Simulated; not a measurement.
**CH5N (methylamine) at BLYP/STO-3G**

Aim: the electronic atomisation energy of CH5N (methylamine) at BLYP/STO-3G, from 4 runs. 

The results are computed with an electronic-structure code.

### 1 The structure to begin with

CH5N: 7 atoms, total charge 0, spin state singlet. SMILES: `CN`. Geometry: relaxed at PBE0-D4/def2-TZVP.

Bond lengths: C1–N2 1.453 Å, C1–H3 1.100 Å, C1–H4 1.092 Å, C1–H5 1.092 Å, N2–H6 1.012 Å, N2–H7 1.012 Å. Angles: C1–N2–H6 110.6°, C1–N2–H7 110.6°, N2–C1–H3 115.4°, N2–C1–H4 109.4°, N2–C1–H5 109.4°, H6–N2–H7 106.7°, H3–C1–H4 107.7°, H3–C1–H5 107.7°, H4–C1–H5 106.9°.

### 2 A single-point energy at BLYP/STO-3G

The input, job.yaml:

```yaml
basis:
  gaussian:
    orbitals: STO-3G
crystal:
  periodic: [false, false, false]
  atoms:
    - symbol: C
      position_ang: [-0.473800, -0.138400, -0.281500]
    - symbol: N
      position_ang: [0.801600, 0.390900, 0.170500]
    - symbol: H
      position_ang: [-0.984400, -0.806400, 0.427500]
    - symbol: H
      position_ang: [-0.327200, -0.690700, -1.212500]
    - symbol: H
      position_ang: [-1.150500, 0.689300, -0.505500]
    - symbol: H
      position_ang: [1.448000, -0.360600, 0.373500]
    - symbol: H
      position_ang: [0.686300, 0.915800, 1.027900]
hamiltonian:
  xc: {name: BLYP}
accuracy: high
```

On the command line:

```console
$ dft run job.yaml --threads 1 --pin off --max-ram 2610MiB --events-out events.jsonl --progress --plain --runs-dir runs
```

Log:

```text
Warning: RAYON_NUM_THREADS=1 ignored (pool sized by the plan → 1); use --threads N
Functional definition: BLYP
  name "BLYP"
  parameter beta = 0.0042
  parameter a = 0.04918
  parameter b = 0.132
  parameter c = 0.2533
  parameter d = 0.349
  exchange = b88_x(beta = beta)
  correlation = lyp_c(a = a, b = b, c = c, d = d)
254 factors; integrals over basis functions are off by at most 8.4e-9 eV
mean field evaluation 1: about -2572.7170 eV, gradient 1.2e1 eV
mean field evaluation 2: about -2572.6639 eV, gradient 1.4e1 eV
mean field evaluation 4: about -2573.1780 eV, gradient 2.3e-1 eV
mean field evaluation 8: about -2573.1175 eV, gradient 3.8e-4 eV
mean field evaluation 16: about -2573.1175 eV, gradient 1.0e-8 eV
mean field -2573.11745689 eV, -94.5603224189 hartree, gradient 1.0e-8 eV, S^2 0.000000; 0 other end points of the search recorded, 0 dependent functions left out
reference -2573.11749398 eV, -94.5603237821 hartree; 9, 9 occupied and 6, 6 virtual orbitals, 254 factors
Total energy: -2573.11749398 eV, -94.5603237821 hartree
```

Run time: 0.95 s. Hardware: 1 thread of Arm Neoverse V1, shared host; peak memory 0.09 GiB.

### 3 The C atom, same level

The input, in.yaml:

```yaml
crystal:
  periodic: [false, false, false]
  atoms:
    - {symbol: C, position_ang: [0.000000, 0.000000, 0.000000]}
basis:
  gaussian:
    orbitals: STO-3G
magnetization:
  spin_polarized: true
  initial_magnetization: 2
hamiltonian:
  xc: {name: BLYP}
accuracy: high
```

Run the same way, it converges to -37.33296 Eh (log not shown).

### 4 The H atom

The input, in.yaml:

```yaml
crystal:
  periodic: [false, false, false]
  atoms:
    - {symbol: H, position_ang: [0.000000, 0.000000, 0.000000]}
basis:
  gaussian: {orbitals: STO-3G}
hamiltonian: {xc: {name: BLYP}}
accuracy: high
magnetization: {spin_polarized: true, initial_magnetization: 1}
```

On the command line:

```console
$ dft run in.yaml --threads 1 --pin off --max-ram 2610MiB --events-out events.jsonl --progress --plain --runs-dir runs
```

Log:

```text
Warning: RAYON_NUM_THREADS=1 ignored (pool sized by the plan → 1); use --threads N
[... 9 set-up lines as earlier in the session ...]
1 factors; integrals over basis functions are off by at most 4.6e-10 eV
mean field evaluation 1: about -12.5918 eV, gradient 0.0e0 eV
mean field evaluation 2: about -12.5918 eV, gradient 0.0e0 eV
mean field -12.59181263 eV, -0.4627405790 hartree, gradient 0.0e0 eV, S^2 0.750000; 0 other end points of the search recorded, 0 dependent functions left out
reference -12.59183075 eV, -0.4627412451 hartree; 1, 0 occupied and 0, 1 virtual orbitals, 1 factors
Total energy: -12.59183075 eV, -0.4627412451 hartree
```

Run time: 0.08 s. Hardware: 1 thread of Arm Neoverse V1, shared host.

### 5 The N atom at the same level

The input, input.yaml:

```yaml
crystal:
  periodic: [false, false, false]
  atoms:
    - {symbol: N, position_ang: [0.000000, 0.000000, 0.000000]}
basis:
  gaussian:
    orbitals: STO-3G
magnetization:
  spin_polarized: true
  initial_magnetization: 3
hamiltonian:
  xc: {name: BLYP}
accuracy: high
```

On the command line:

```console
$ dft run input.yaml --threads 1 --pin off --max-ram 2610MiB --events-out events.jsonl --progress --plain --runs-dir runs
```

Log:

```text
Warning: RAYON_NUM_THREADS=1 ignored (pool sized by the plan → 1); use --threads N
[... 9 set-up lines as earlier in the session ...]
15 factors; integrals over basis functions are off by at most 1.1e-9 eV
mean field evaluation 1: about -1465.6192 eV, gradient 1.8e-9 eV
mean field evaluation 2: about -1465.6191 eV, gradient 4.5e-10 eV
mean field -1465.61914257 eV, -53.8605100572 hartree, gradient 0.0e0 eV, S^2 3.750000; 0 other end points of the search recorded, 0 dependent functions left out
reference -1465.61916155 eV, -53.8605107546 hartree; 5, 2 occupied and 0, 3 virtual orbitals, 15 factors
Total energy: -1465.61916155 eV, -53.8605107546 hartree
```

Wall time 0.16 s (1 thread of Arm Neoverse V1, shared host).

### 6 Results

Level: BLYP/STO-3G.

| quantity | value |
| --- | --- |
| molecule: total energy | -94.56032 Eh |
| C atom: total energy | -37.33296 Eh |
| C atom: ⟨S²⟩ | 2.000 |
| H atom: total energy | -0.46274 Eh |
| H atom: ⟨S²⟩ | 0.750 |
| N atom: total energy | -53.86051 Eh |
| N atom: ⟨S²⟩ | 3.750 |
| electronic atomisation energy | 28.657 eV |

Taking the molecule apart into free atoms costs 28.66 eV (2765 kJ/mol), before zero-point energy and without spin-orbit coupling. In a minimal basis such a difference can be off by several eV, whatever the method.
